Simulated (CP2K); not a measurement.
**GFN2-xTB run of BSiH3ClO (SMILES [SiH3]O[B]Cl)**

Aim: the energy change on altering one bond length of BSiH3ClO at GFN2-xTB, from 2 runs. 

Program for the calculation: CP2K 2026.2.

## 1. The molecule

BSiH3ClO: 7 atoms, total charge 0, spin state doublet. As SMILES, `[SiH3]O[B]Cl`. The shape is that of a PBE0-D4/def2-TZVP optimisation. This is one conformer, not always the lowest.

Bond lengths: Si1–O2 1.667 Å, O2–B3 1.324 Å, B3–Cl4 1.747 Å, Si1–H5 1.480 Å, Si1–H6 1.482 Å, Si1–H7 1.480 Å. Angles: Si1–O2–B3 133.9°, O2–B3–Cl4 123.5°, O2–Si1–H5 107.1°, O2–Si1–H6 109.9°, O2–Si1–H7 107.2°, H5–Si1–H6 110.9°, H5–Si1–H7 110.6°, H6–Si1–H7 110.9°.

## 2. The energy at GFN2-xTB

molecule.inp

```
&FORCE_EVAL
    METHOD QUICKSTEP
    &DFT
        MULTIPLICITY 2
        SPIN_POLARIZED T
        &QS
            METHOD XTB
            EPS_DEFAULT 1.0E-10
            &XTB
                GFN_TYPE TBLITE
                &TBLITE
                    METHOD GFN2
                &END
                CHECK_ATOMIC_CHARGES F
            &END
        &END
        &POISSON
            PERIODIC NONE
            POISSON_SOLVER ANALYTIC
        &END
        &SCF
            SCF_GUESS ATOMIC
            EPS_SCF 1.0E-07
            MAX_SCF 150
            ADDED_MOS 8
            &DIAGONALIZATION
                ALGORITHM STANDARD
            &END
            &MIXING
                METHOD DIRECT_P_MIXING
                ALPHA 0.4
            &END
            &SMEAR ON
                METHOD FERMI_DIRAC
                ELECTRONIC_TEMPERATURE [K] 300
                FIXED_MAGNETIC_MOMENT 1.0
            &END
        &END
        &PRINT
            &MOMENTS
                PERIODIC F
                REFERENCE COM
                MAX_MOMENT 1
            &END
            &MO ON
                ENERGIES T
                OCCUPATION_NUMBERS T
                NDIGITS 6
                &EACH
                    QS_SCF 0
                &END
                ADD_LAST NUMERIC
            &END
            &HIRSHFELD OFF
            &END
        &END
    &END
    &SUBSYS
        &CELL
            ABC 11.2 12.4 10.9
            PERIODIC NONE
        &END
        &COORD
            Si     5.017650     7.410500     5.596300
            O      5.635550     5.986700     4.987900
            B      6.846850     5.593000     4.624900
            Cl     7.195650     3.998300     4.002400
            H      4.389350     7.091900     6.897600
            H      6.106250     8.401700     5.762700
            H      4.004350     7.895500     4.633100
        &END
    &END
&END
&GLOBAL
    PROJECT molecule
    RUN_TYPE ENERGY
    PRINT_LEVEL MEDIUM
&END
```

Started as:

```bash
$ OMP_NUM_THREADS=1 cp2k.psmp -i molecule.inp > molecule.out 2>&1
```

Output:

```text
CP2K| version string:                                       CP2K version 2026.2
[...]
 GLOBAL| Method name                                                        CP2K
[...]
 GLOBAL| Run type                                                         ENERGY
[...]
                             - Atoms:                                          7
[...]
                             - Spherical basis functions:                     29
[...]
 Number of electrons:                                                         12
[...]
  *** SCF run converged in    20 steps ***
[...]
  Fermi energy:                                                -0.28973990968690
[...]
 TB_DIPOLE| Moment [Debye]         -0.60232814       3.29516314       1.25897646
 TB_DIPOLE| Derivative [a.u.]       0.00000000       0.00000000       0.00000000
[...]
 ENERGY| Total FORCE_EVAL ( QS ) energy [hartree]            -13.161276880848552
[...]
```

Wall time 0.8 s (1 thread of Intel Xeon 6975P-C (Granite Rapids), shared host); peak memory 0.19 GiB.

## 3. The distorted shape at the same level

qs.inp

```
&GLOBAL
  PROJECT_NAME qs
  RUN_TYPE ENERGY
  PRINT_LEVEL MEDIUM
&END

&FORCE_EVAL
  METHOD QS
  &DFT
    CHARGE 0
    MULTIPLICITY 2
    SPIN_POLARIZED T
    &QS
      METHOD XTB
      EPS_DEFAULT 1.0E-10
      &XTB
        GFN_TYPE TBLITE
        &TBLITE
          METHOD GFN2
        &END
        CHECK_ATOMIC_CHARGES F
      &END
    &END
    &POISSON
      PERIODIC NONE
      POISSON_SOLVER ANALYTIC
    &END
    &SCF
      SCF_GUESS ATOMIC
      EPS_SCF 1.0E-07
      MAX_SCF 150
      ADDED_MOS 8
      &DIAGONALIZATION
        ALGORITHM STANDARD
      &END
      &MIXING
        METHOD DIRECT_P_MIXING
        ALPHA 0.4
      &END
      &SMEAR ON
        METHOD FERMI_DIRAC
        ELECTRONIC_TEMPERATURE [K] 300
        FIXED_MAGNETIC_MOMENT 1.0
      &END
    &END
    &PRINT
      &MOMENTS
        PERIODIC F
        REFERENCE COM
        MAX_MOMENT 1
      &END
      &MO ON
        ENERGIES T
        OCCUPATION_NUMBERS T
        NDIGITS 6
        &EACH
          QS_SCF 0
        &END
        ADD_LAST NUMERIC
      &END
      &HIRSHFELD OFF
      &END
    &END
  &END
  &SUBSYS
    &CELL
      ABC [angstrom] 11.3 12.9 11.1
      PERIODIC NONE
    &END
    &COORD
      Si     5.015329     7.899712     5.789678
      O      5.633228     6.475912     5.181278
      B      6.844529     6.082212     4.818278
      Cl     7.297972     4.009088     4.009022
      H      4.387028     7.581112     7.090978
      H      6.103928     8.890912     5.956078
      H      4.002028     8.384712     4.826478
    &END
  &END
&END
```

Started as:

```bash
$ OMP_NUM_THREADS=1 cp2k.psmp -i qs.inp -o qs.out
```

Output:

```text
CP2K| version string:                                       CP2K version 2026.2
[...]
 GLOBAL| Method name                                                        CP2K
[...]
 GLOBAL| Run type                                                         ENERGY
[...]
                             - Atoms:                                          7
[...]
                             - Spherical basis functions:                     29
[...]
 Number of electrons:                                                         12
[...]
  *** SCF run converged in    27 steps ***
[...]
  Fermi energy:                                                -0.33234053249076
[...]
 TB_DIPOLE| Moment [Debye]         -1.76383139       5.60911910       2.28298875
 TB_DIPOLE| Derivative [a.u.]       0.00000000       0.00000000       0.00000000
[...]
 ENERGY| Total FORCE_EVAL ( QS ) energy [hartree]            -13.124627441734829
[...]
```

It took 0.8 s on 1 thread of Intel Xeon 6975P-C (Granite Rapids), shared host; peak memory 0.19 GiB.

## 4. Results

At GFN2-xTB:

| quantity | value |
| --- | --- |
| first shape: total energy | -13.16128 Eh |
| first shape: dipole moment (from atomic charges alone) | 3.58 D |
| first shape: HOMO energy (highest over α and β) | -8.38 eV |
| first shape: LUMO energy (lowest over α and β) | -7.57 eV |
| first shape: dispersion energy | -10.42 kJ/mol |
| distorted shape: total energy | -13.12463 Eh |
| distorted shape: dipole moment (from atomic charges alone) | 6.31 D |
| distorted shape: HOMO energy (highest over α and β) | -9.53 eV |
| distorted shape: LUMO energy (lowest over α and β) | -8.76 eV |
| distorted shape: dispersion energy | -9.96 kJ/mol |
| energy change with the B3–Cl4 bond stretched from 1.747 to 2.271 Å | 0.997 eV |

With the B3–Cl4 bond stretched from 1.747 to 2.271 Å the energy rises by 1.00 eV (23.0 kcal/mol). The first shape isn't relaxed at this level, so the change isn't measured from a minimum. The dipole (first shape) comes from point charges on the atoms alone, without atomic dipoles, so it is partial. The dipole (distorted shape) comes from point charges on the atoms alone, without atomic dipoles, so it is partial.
